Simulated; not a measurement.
# Y2Mo: a trial structure relaxed

Where does Y2Mo go from the start given, fluorite type (Fm-3m, No. 225)?

Method: DFT PBE, scalar-relativistic, plane waves, PAW.

## 1. The structure to begin with

Symmetry: Fm-3m, No. 225, cubic system. The conventional cell has a = 6.438 Å, b = 6.438 Å, c = 6.438 Å, α = 90.00°, β = 90.00°, γ = 90.00°. Y (site symmetry -43m) is surrounded by 4 Mo at 2.79 Å. Mo (site symmetry m-3m) is surrounded by 8 Y at 2.79 Å.

As a file:

```xyz
3
Lattice="0.0000 3.2191 3.2191 3.2191 0.0000 3.2191 3.2191 3.2191 0.0000" Properties=species:S:1:pos:R:3 pbc="T T T"
Y     1.6096    1.6096    1.6096
Y     4.8287    4.8287    4.8287
Mo    0.0000    0.0000    0.0000
```

This is candidate A: fluorite type (Fm-3m, No. 225).

## 2. Probe: one point at the start (candidate A)

Input file input.yaml:

```yaml
crystal:
  lattice:
    - [0.0, 3.2191321376, 3.2191321376]
    - [3.2191321376, 0.0, 3.2191321376]
    - [3.2191321376, 3.2191321376, 0.0]
  atoms:
    - { symbol: "Y", position: [0.25, 0.25, 0.25] }
    - { symbol: "Y", position: [0.75, 0.75, 0.75] }
    - { symbol: Mo, position: [0.0, 0.0, 0.0] }
basis:
  ecutwfc: 420
kpoints:
  mp_grid: { grid: [6, 6, 6] }
hamiltonian:
  xc: pbe
scf:
  occupations: { method: gaussian, width: 0.1 }
  lower_state_search: "off"
output:
  forces: true
  stress: true
  eigenvalues: true
```

Command:

```console
dft run input.yaml --threads 1 --pin off --max-ram 2560MiB --backend cpu --events-out ev --progress --plain --runs-dir out
```

Log (excerpt; [...] marks lines left out):

```text
[...]
SCF converged after 6 iterations
Free energy (F): -12650.550833 eV
[...]
E sigma→0 (E₀):  -12650.548011 eV
Entropy (-TS):   -0.005645 eV (-1.882 meV/atom)
Fermi energy:    13.729626 eV
[...]
--- Forces (eV/Å), atoms counted from 1 ---
  atom   1  Y     -0.00000000     0.00000000     0.00000000
  atom   2  Y     -0.00000000    -0.00000000     0.00000000
  atom   3  Mo    -0.00000000     0.00000000     0.00000000
[...]
--- Stress (GPa, compression-positive) ---
       16.929327      -0.000000      -0.000000
       -0.000000      16.929327      -0.000000
        0.000000      -0.000000      16.929327
  P = ⅓ Tr σ = 16.9293 GPa (169.293 kbar)
--- Band table (eV; the first three rows and the last of 16) ---
  k-point 0: bands = ["-45.4385", "-27.6354", "-27.3893", "-19.7109", "-19.7109", "-19.7109", "-8.0423", "-8.0423", "-8.0423", "-7.3381", "-7.3381", "-7.3381", "9.2970", "11.6231", "11.6231", "13.7294", "13.7294", "13.7294", "13.9824", "13.9824", "13.9824", "18.1598"]
[...]
```

Wall time 1.6 s (1 thread of Arm Neoverse V1, shared host); peak memory 0.32 GiB.

The probe gives pressure 16.9 GPa, largest force 0.00 eV/Å, gap on this mesh none (metal). Stress or forces are large, so a loose relaxation on a coarse mesh comes first.

## 3. Coarse relaxation (candidate A)

input.yaml: that of step 2 with these lines changed.

```diff
@@ -22 +22,6 @@
   eigenvalues: true
+relax:
+  adjacent_minimum: "off"
+  f_tol: 0.04
+  max_steps: 70
+  cell: { stress_tol: 0.4 }
```

Command:

```console
dft run input.yaml --threads 1 --pin off --max-ram 2560MiB --backend cpu --events-out ev --progress --plain --runs-dir out
```

Log:

```text
Warning: RAYON_NUM_THREADS=1 ignored (pool sized by the plan → 1); use --threads N
Engine: dft, aarch64-unknown-linux-gnu
Pseudopotentials: kind: paw
Pseudopotential: Y, paw, valence charge 11, recommended cutoff 420 eV (normal), Y.paw
Pseudopotential: Mo, paw, valence charge 14, recommended cutoff 420 eV (normal), Mo.paw
Functional definition: PBE
  parameter kappa = 0.804
  parameter beta = 0.06672455060314922
  exchange = pbe_x(kappa = kappa, mu = beta*pi^2/3)
  correlation = pbe_c(beta = beta)
Crystal: 3 atoms, lattice volume = 66.719 Å³
Basis set: ecut = 420 eV, 1291 PW (Γ), exchange–correlation on 64×64×64 points (8 copies of the dense FFT grid, shifted against one another)
Bands: 22, of which v1, the nominal top of the filled ones, is band 18 counted from 1 (17 counted from 0)
Symmetry: 48 space group operations
Space group: Fm-3m (ITA 225), of the structure as read, at distance tolerance 4.1e-5 Å
k-points: 16 of 216
Non-local potential: Y, projectors of the file, l = 0: 3, l = 1: 2, l = 2: 2, l = 3: 1
Non-local potential: Mo, projectors of the file, l = 0: 3, l = 1: 2, l = 2: 2, l = 3: 1
PAW form: soft (Blöchl's): semilocal exchange-correlation on the pseudo side does not see the compensation charge
PAW one-centre angular grid: Y, 590 points (default); XC on 64 Gauss nodes
PAW one-centre angular grid: Mo, 590 points (default); XC on 64 Gauss nodes
Initial density: superposition of atomic densities (neutral atoms: chi_scale 0, normalization atom), corrected by the library's trained network
Initial wavefunctions: pseudopotential atomic-orbital guess
Functional: x = pbe(κ = 0.804, μ = 0.2195149727645171), c = pbe(β = 0.06672455060314922)
SCF iter   1: F=—  HF=-12650.551873 eV  |F-HF|=—  |Δ(HF+E_count)|=         —  Δρ=4.99e-3  dr2=1.30e-2  ethr=1.77e-3  ⟨swp⟩=4.5  Hψ=1406  notcnv=0
preconditioner: auto → Kerker (q_TF=auto, 2.462 Å⁻¹)  [metal: Δε(μ)=0.070 eV  Ē_g=13.107 eV  σ=0.100 eV  W_gap=0.34  n_scr=14 (ndim 8)  ℏωp=22.3 eV  f_vac=0.000  D(μ)=1.06/eV (n_scr^D=8)]
SCF iter   2: F=—  HF=-12650.552018 eV  |F-HF|=—  |Δ(HF+E_count)|=   1.45e-4  Δρ=3.08e-3  dr2=6.44e-3  ethr=3.61e-5  ⟨swp⟩=1.7  Hψ=502  notcnv=0
SCF iter   3: F=—  HF=-12650.550899 eV  |F-HF|=—  |Δ(HF+E_count)|=   1.12e-3  Δρ=5.77e-4  dr2=3.96e-4  ethr=1.79e-5  ⟨swp⟩=2.2  Hψ=463  notcnv=0
SCF iter   4: F=—  HF=-12650.550824 eV  |F-HF|=—  |Δ(HF+E_count)|=   7.44e-5  Δρ=1.41e-4  dr2=1.57e-5  ethr=1.10e-6  ⟨swp⟩=2.0  Hψ=426  notcnv=0
SCF iter   5: F=—  HF=-12650.550832 eV  |F-HF|=—  |Δ(HF+E_count)|=   7.92e-6  Δρ=4.22e-5  dr2=1.15e-6  ethr=4.37e-8  ⟨swp⟩=2.0  Hψ=437  notcnv=0
SCF iter   6: F=-12650.550833 eV  HF=-12650.550833 eV  |F-HF|=2.69e-8  |Δ(HF+E_count)|=   1.13e-6  Δρ=9.54e-6  dr2=6.17e-8  ethr=2.78e-10  ⟨swp⟩=3.0  Hψ=1334  notcnv=0
SCF 1 converged in 6 iterations: F = -12650.550833 eV  dr2 = 6.17e-8
relax step   1: F+E_penalty+E_count = -12650.55083327 eV  Δ(F+E_penalty+E_count) = +0.000e0 eV  max|allowed force component| = 1.388e-17 eV/Å  Δτ_max = 0.0000 Å  P = +16.929 GPa  Ω = 66.719 Å³  (6 SCF iters, dr2 threshold 1.00e-7 eV, accepted)
Crystal: 3 atoms, lattice volume = 76.960 Å³
Basis set: ecut = 420 eV, 1459 PW (Γ), exchange–correlation on 64×64×64 points (8 copies of the dense FFT grid, shifted against one another)
Initial density: handed on by an earlier stage of this run
Initial wavefunctions: those handed on with the density
iter 1 solved again at ethr=2.25e-4 eV; its pass at ethr=3.10e-3 eV (dr2=8.09e-2 eV) is discarded
SCF iter   1: F=—  HF=-12651.204886 eV  |F-HF|=—  |Δ(HF+E_count)|=         —  Δρ=8.06e-3  dr2=8.41e-2  ethr=2.25e-4  ⟨swp⟩=1.0  Hψ=1877  notcnv=0
preconditioner: auto → none  [insulator: Δε(μ)=0.148 eV  Ē_g=2.637 eV  σ=0.100 eV  W_gap=0.63  n_scr=14 (ndim 8)  ℏωp=14.7 eV  f_vac=0.000  D(μ)=2.32/eV (n_scr^D=14)  ε∞_Penn≈31.9]
SCF iter   2: F=—  HF=-12651.194589 eV  |F-HF|=—  |Δ(HF+E_count)|=   1.03e-2  Δρ=2.84e-3  dr2=6.63e-3  ethr=2.25e-4  ⟨swp⟩=2.0  Hψ=420  notcnv=0
SCF iter   3: F=—  HF=-12651.194167 eV  |F-HF|=—  |Δ(HF+E_count)|=   4.22e-4  Δρ=6.57e-4  dr2=3.70e-4  ethr=1.84e-5  ⟨swp⟩=2.1  Hψ=434  notcnv=0
SCF iter   4: F=—  HF=-12651.194212 eV  |F-HF|=—  |Δ(HF+E_count)|=   4.56e-5  Δρ=1.35e-4  dr2=5.86e-6  ethr=1.03e-6  ⟨swp⟩=2.0  Hψ=431  notcnv=0
SCF iter   5: F=—  HF=-12651.194217 eV  |F-HF|=—  |Δ(HF+E_count)|=   4.84e-6  Δρ=1.49e-5  dr2=1.95e-7  ethr=1.63e-8  ⟨swp⟩=2.3  Hψ=555  notcnv=0
SCF iter   6: F=-12651.194217 eV  HF=-12651.194217 eV  |F-HF|=5.26e-10  |Δ(HF+E_count)|=   2.12e-8  Δρ=2.14e-6  dr2=2.65e-9  ethr=5.41e-10  ⟨swp⟩=2.1  Hψ=1313  notcnv=0
SCF 2 converged in 6 iterations: F = -12651.194217 eV  dr2 = 2.65e-9
relax step   2: F+E_penalty+E_count = -12651.19421728 eV  Δ(F+E_penalty+E_count) = -6.434e-1 eV  max|allowed force component| = 2.043e-17 eV/Å  Δτ_max = 0.0000 Å  P = +4.524 GPa  Ω = 76.960 Å³  energy of the carried Pulay correction = -7.209e-4 eV  (6 SCF iters, dr2 threshold 3.00e-7 eV, accepted)
Crystal: 3 atoms, lattice volume = 81.514 Å³
Basis set: ecut = 420 eV, 1639 PW (Γ), exchange–correlation on 64×64×64 points (8 copies of the dense FFT grid, shifted against one another)
iter 1 solved again at ethr=7.00e-5 eV; its pass at ethr=3.10e-3 eV (dr2=2.52e-2 eV) is discarded
SCF iter   1: F=—  HF=-12651.271627 eV  |F-HF|=—  |Δ(HF+E_count)|=         —  Δρ=3.88e-3  dr2=2.56e-2  ethr=7.00e-5  ⟨swp⟩=1.1  Hψ=1910  notcnv=0
preconditioner: auto → none  [insulator: Δε(μ)=0.126 eV  Ē_g=2.467 eV  σ=0.100 eV  W_gap=0.52  n_scr=14 (ndim 8)  ℏωp=14.2 eV  f_vac=0.000  D(μ)=2.81/eV (n_scr^D=14)  ε∞_Penn≈34.4]
SCF iter   2: F=—  HF=-12651.268649 eV  |F-HF|=—  |Δ(HF+E_count)|=   2.98e-3  Δρ=1.01e-3  dr2=9.10e-4  ethr=7.00e-5  ⟨swp⟩=2.0  Hψ=424  notcnv=0
SCF iter   3: F=—  HF=-12651.268592 eV  |F-HF|=—  |Δ(HF+E_count)|=   5.68e-5  Δρ=3.19e-4  dr2=6.67e-5  ethr=2.53e-6  ⟨swp⟩=2.0  Hψ=399  notcnv=0
SCF iter   4: F=—  HF=-12651.268605 eV  |F-HF|=—  |Δ(HF+E_count)|=   1.28e-5  Δρ=4.81e-5  dr2=8.42e-7  ethr=1.85e-7  ⟨swp⟩=2.1  Hψ=461  notcnv=0
iter 5 did not close the SCF: its close was put off for the readings that it lacked (scf_convergence_deferred on its scf_iter line)
SCF iter   5: F=-12651.268606 eV  HF=-12651.268606 eV  |F-HF|=1.14e-8  |Δ(HF+E_count)|=   1.00e-6  Δρ=6.63e-6  dr2=3.12e-8  ethr=2.34e-9  ⟨swp⟩=2.1  Hψ=567  notcnv=0
SCF iter   6: F=-12651.268606 eV  HF=-12651.268606 eV  |F-HF|=1.20e-10  |Δ(HF+E_count)|=  2.71e-10  Δρ=8.41e-7  dr2=2.24e-10  ethr=8.67e-11  ⟨swp⟩=1.2  Hψ=1039  notcnv=0
the search or the solves at the SCF's close seem to have found levels that the self-consistency loop had missed (the run counts 1). By its estimate they hold under 1e-12 electrons; where the run keeps them, the occupations were computed again with them
SCF 3 converged in 6 iterations: F = -12651.268606 eV  dr2 = 2.24e-10
relax step   3: F+E_penalty+E_count = -12651.26860627 eV  Δ(F+E_penalty+E_count) = -7.439e-2 eV  max|allowed force component| = 3.932e-17 eV/Å  Δτ_max = 0.0000 Å  P = +0.871 GPa  Ω = 81.514 Å³  energy of the carried Pulay correction = -1.010e-3 eV  (6 SCF iters, dr2 threshold 3.00e-7 eV, accepted)
Crystal: 3 atoms, lattice volume = 82.681 Å³
iter 1 solved again at ethr=4.86e-6 eV; its pass at ethr=3.10e-3 eV (dr2=1.75e-3 eV) is discarded
SCF iter   1: F=—  HF=-12651.272136 eV  |F-HF|=—  |Δ(HF+E_count)|=         —  Δρ=1.03e-3  dr2=1.90e-3  ethr=4.86e-6  ⟨swp⟩=1.7  Hψ=1826  notcnv=0
preconditioner: auto → none  [insulator: Δε(μ)=0.143 eV  Ē_g=2.426 eV  σ=0.100 eV  W_gap=0.60  n_scr=14 (ndim 8)  ℏωp=14.1 eV  f_vac=0.000  D(μ)=2.91/eV (n_scr^D=14)  ε∞_Penn≈35.0]
SCF iter   2: F=—  HF=-12651.271917 eV  |F-HF|=—  |Δ(HF+E_count)|=   2.19e-4  Δρ=2.46e-4  dr2=5.34e-5  ethr=4.86e-6  ⟨swp⟩=2.0  Hψ=429  notcnv=0
SCF iter   3: F=—  HF=-12651.271909 eV  |F-HF|=—  |Δ(HF+E_count)|=   7.58e-6  Δρ=8.39e-5  dr2=4.28e-6  ethr=1.48e-7  ⟨swp⟩=2.0  Hψ=387  notcnv=0
iter 4 did not close the SCF: its close was put off for the readings that it lacked (scf_convergence_deferred on its scf_iter line)
SCF iter   4: F=-12651.271910 eV  HF=-12651.271910 eV  |F-HF|=5.20e-8  |Δ(HF+E_count)|=   1.14e-6  Δρ=1.19e-5  dr2=5.45e-8  ethr=1.19e-8  ⟨swp⟩=2.0  Hψ=446  notcnv=0
iter 5 did not close the SCF: its close was put off for the readings that it lacked (scf_convergence_deferred on its scf_iter line)
SCF iter   5: F=-12651.271910 eV  HF=-12651.271910 eV  |F-HF|=1.66e-10  |Δ(HF+E_count)|=   6.67e-8  Δρ=1.81e-6  dr2=1.91e-9  ethr=1.51e-10  ⟨swp⟩=2.3  Hψ=620  notcnv=0
SCF iter   6: F=-12651.271910 eV  HF=-12651.271910 eV  |F-HF|=7.28e-12  |Δ(HF+E_count)|=  3.91e-10  Δρ=2.05e-7  dr2=1.56e-11  ethr=5.29e-12  ⟨swp⟩=1.0  Hψ=980  notcnv=0
the search or the solves at the SCF's close seem to have found levels that the self-consistency loop had missed (the run counts 1). By its estimate they hold under 1e-12 electrons; where the run keeps them, the occupations were computed again with them
SCF 4 converged in 6 iterations: F = -12651.271910 eV  dr2 = 1.56e-11
relax step   4: F+E_penalty+E_count = -12651.27191038 eV  Δ(F+E_penalty+E_count) = -3.304e-3 eV  max|allowed force component| = 1.426e-17 eV/Å  Δτ_max = 0.0000 Å  P = +0.064 GPa  Ω = 82.681 Å³  energy of the carried Pulay correction = -1.081e-3 eV  (6 SCF iters, dr2 threshold 3.00e-7 eV, accepted)
Basis set: ecut = 420 eV, 1639 PW (Γ), exchange–correlation on 72×72×72 points (8 copies of the dense FFT grid, shifted against one another)
Initial wavefunctions: pseudopotential atomic-orbital guess (no wavefunctions were taken with the density)
iter 1 solved again at ethr=2.68e-7 eV; its pass at ethr=3.10e-3 eV (dr2=9.65e-5 eV) is discarded
SCF iter   1: F=—  HF=-12651.272974 eV  |F-HF|=—  |Δ(HF+E_count)|=         —  Δρ=2.38e-4  dr2=2.54e-6  ethr=2.68e-7  ⟨swp⟩=3.1  Hψ=2281  notcnv=0
preconditioner: auto → none  [insulator: Δε(μ)=0.144 eV  Ē_g=2.423 eV  σ=0.100 eV  W_gap=0.60  n_scr=14 (ndim 8)  ℏωp=14.1 eV  f_vac=0.000  D(μ)=2.92/eV (n_scr^D=14)  ε∞_Penn≈35.1]
SCF iter   2: F=—  HF=-12651.273136 eV  |F-HF|=—  |Δ(HF+E_count)|=   1.62e-4  Δρ=1.19e-4  dr2=5.56e-7  ethr=7.04e-9  ⟨swp⟩=2.2  Hψ=471  notcnv=0
SCF iter   3: F=—  HF=-12651.273189 eV  |F-HF|=—  |Δ(HF+E_count)|=   5.32e-5  Δρ=1.16e-5  dr2=6.52e-8  ethr=1.54e-9  ⟨swp⟩=2.1  Hψ=467  notcnv=0
iter 4 did not close the SCF: its close was put off for the readings that it lacked (scf_convergence_deferred on its scf_iter line)
SCF iter   4: F=-12651.273190 eV  HF=-12651.273190 eV  |F-HF|=2.96e-10  |Δ(HF+E_count)|=   3.76e-7  Δρ=1.28e-6  dr2=8.38e-10  ethr=1.81e-10  ⟨swp⟩=2.0  Hψ=428  notcnv=0
iter 5 did not close the SCF: its close was put off for the readings that it lacked (scf_convergence_deferred on its scf_iter line)
SCF iter   5: F=-12651.273190 eV  HF=-12651.273190 eV  |F-HF|=7.28e-12  |Δ(HF+E_count)|=  7.42e-10  Δρ=1.16e-7  dr2=1.87e-11  ethr=2.33e-12  ⟨swp⟩=2.0  Hψ=469  notcnv=0
SCF iter   6: F=-12651.273190 eV  HF=-12651.273190 eV  |F-HF|=1.82e-12  |Δ(HF+E_count)|=  1.82e-12  Δρ=2.65e-8  dr2=1.03e-12  ethr=1.00e-12  ⟨swp⟩=1.8  Hψ=804  notcnv=0
SCF 5 converged in 6 iterations: F = -12651.273190 eV  dr2 = 1.03e-12
relax step   5: F+E_penalty+E_count = -12651.27318975 eV  Δ(F+E_penalty+E_count) = -1.279e-3 eV  max|allowed force component| = 1.156e-17 eV/Å  Δτ_max = 0.0000 Å  P = +0.087 GPa  Ω = 82.681 Å³  stress off target by 8.66e-2 GPa  SCF on the basis re-selected at this cell (its energy is not comparable with the rows above)  (6 SCF iters)
basis re-selected at this cell: Δ(F+E_penalty+E_count) = -1.279e-3 eV, ΔP = +0.023 GPa vs the last step (what re-selecting the basis moved, of the pressure what is left beyond the Pulay correction that the steps carried, after the strain that the cell walked since its last selection, with what the two solves' SCF thresholds leave and, on support functions, any second-order correction that the steps lacked; it is no measure of the basis error at this ecutwfc). The dense FFT grid was sized anew with the basis: this SCF ran on 36×36×36 points, the steps before it on 32×32×32, so part of this shift can come from that change (see relax.cell in the input reference). This SCF's stress stands 8.66e-2 GPa from its target on what of the cell is left free (relax.cell.stress_tol is 4.00e-1 GPa) and its largest allowed force component is 1.16e-17 eV/Å (relax.f_tol is 4.00e-2 eV/Å): within both
SCF converged after 6 iterations
Free energy (F): -12651.273190 eV
Harris-Foulkes:  -12651.273190 eV  (|F-HF|=1.82e-12)
Internal energy: -12651.258586 eV  (E = F + TS)
E sigma→0 (E₀):  -12651.265888 eV
Entropy (-TS):   -0.014604 eV (-4.868 meV/atom)
Fermi energy:    10.632582 eV
--- Per-component energies (eV) ---
  E_band       = -379.610544
  E_kinetic    = 1055.283322
  E_local      = -2580.813290  (includes V_loc(G=0)·N_el)
  E_nonlocal   = 248.722892
  E_hartree    = 888.090380
  E_xc         = -529.297561
  E_vxc        = -626.065915  (∫ρ·V_xc dr)
  E_paw        = -8853.637135  (= ΣΔE_a)
  E_vpaw       = -252.918415  (= ΣTr[D̂ρ^β])
  E_aug_tail   = 0.000056  (compensation charges beyond the density's cutoff)
  E_ewald      = -2879.607249
  E_smearing   = -0.014604  (= −TS)
  E_closure    = 0.000000  (closes the sum)
  Σ components = -12651.273190   (vs F -12651.273190, Δ=0.00e0)
--- Forces (eV/Å), atoms counted from 1 ---
  atom   1  Y     -0.00000000    -0.00000000    -0.00000000
  atom   2  Y      0.00000000     0.00000000     0.00000000
  atom   3  Mo     0.00000000    -0.00000000     0.00000000
  max |Σ_I F_I| component: 2.31e-18 eV/Å
--- Stress (GPa, compression-positive) ---
        0.086631       0.000000       0.000000
        0.000000       0.086631      -0.000000
        0.000000      -0.000000       0.086631
  P = ⅓ Tr σ = 0.0866 GPa (0.866 kbar)
--- Band table (eV; the first three rows and the last of 16) ---
  k-point 0: bands = ["-48.8087", "-31.2117", "-31.1078", "-22.9781", "-22.9781", "-22.9781", "-11.4019", "-11.4019", "-11.4019", "-11.0446", "-11.0446", "-11.0446", "6.3004", "9.2185", "9.2185", "10.6911", "10.6911", "10.6911", "10.7894", "10.7894", "10.7894", "14.2546"]
  k-point 1: bands = ["-48.8087", "-31.2054", "-31.1148", "-22.9785", "-22.9785", "-22.9767", "-11.3786", "-11.3786", "-11.3755", "-11.0811", "-11.0694", "-11.0694", "6.6620", "9.3664", "9.3664", "10.2207", "10.5157", "10.5157", "10.9621", "11.1283", "11.1283", "14.1749"]
  k-point 2: bands = ["-48.8086", "-31.1874", "-31.1344", "-22.9794", "-22.9794", "-22.9738", "-11.3151", "-11.3151", "-11.3142", "-11.1622", "-11.1359", "-11.1359", "7.6176", "9.7311", "9.7311", "9.9692", "10.3561", "10.3561", "10.3786", "11.6875", "11.6875", "13.8778"]
  k-point 15: bands = ["-48.8085", "-31.1712", "-31.1521", "-22.9818", "-22.9782", "-22.9710", "-11.4918", "-11.4395", "-11.3236", "-11.1243", "-11.0110", "-10.9873", "8.9906", "9.1493", "9.2516", "9.6383", "10.4096", "10.8016", "10.8232", "12.1153", "12.2795", "13.2812"]
--- Relaxed structure (4 steps of the walk, 4 accepted, 1 SCFs on fresh bases) ---
  F+E_penalty+E_count = -12651.27318975 eV   max|allowed force component| = 1.156e-17 eV/Å   (the final SCF, on the basis selected at the relaxed cell)
  cell:  # Å, volume = 82.6808 Å³
    - [2.2929174148030153e-33, 3.4577332988746368, 3.4577332988746377]
    - [3.4577332988746368, 8.152595252632943e-34, 3.4577332988746377]
    - [3.4577332988746368, 3.4577332988746368, -8.662132455922504e-34]
  atoms:
    - { symbol: Y, position: [0.25, 0.25, 0.24999999999999994] }
    - { symbol: Y, position: [0.7500000000000001, 0.7500000000000001, 0.7500000000000001] }
    - { symbol: Mo, position: [1.0036186089590063e-34, -1.7878173668001963e-34, -6.491711571533121e-37] }
```

It took 9.4 s on 1 thread of Arm Neoverse V1, shared host; peak memory 0.35 GiB.

The steps of the relaxation:

```csv
step,energy from step 1 (eV/cell),largest force component (eV/Å),pressure (GPa),volume (Å³)
1,0.0000,0.0000,16.93,66.72
2,-0.6434,0.0000,4.52,76.96
3,-0.7178,0.0000,0.87,81.51
4,-0.7211,0.0000,0.06,82.68
5,-0.7224,0.0000,0.09,82.68
```

Step 1 is the start. Step 5 repeats the geometry before it on a plane-wave basis chosen anew for that cell, so its energy need not be comparable with the rows above.

Lengths and angles in the start's conventional setting:

|  | before | after | change |
| --- | --- | --- | --- |
| a (Å) | 6.438 | 6.915 | +7.4 % |
| b (Å) | 6.438 | 6.915 | +7.4 % |
| c (Å) | 6.438 | 6.915 | +7.4 % |
| volume (Å³/atom) | 22.24 | 27.56 | +23.9 % |
| shortest distance (Å) | 2.788 | 2.994 | +7.4 % |
| space group (0.01 Å) | Fm-3m | Fm-3m | same |

The run keeps the 48 symmetry operations of the start, so it could not have lowered the symmetry.

(Part 1 of 2 ends here.)
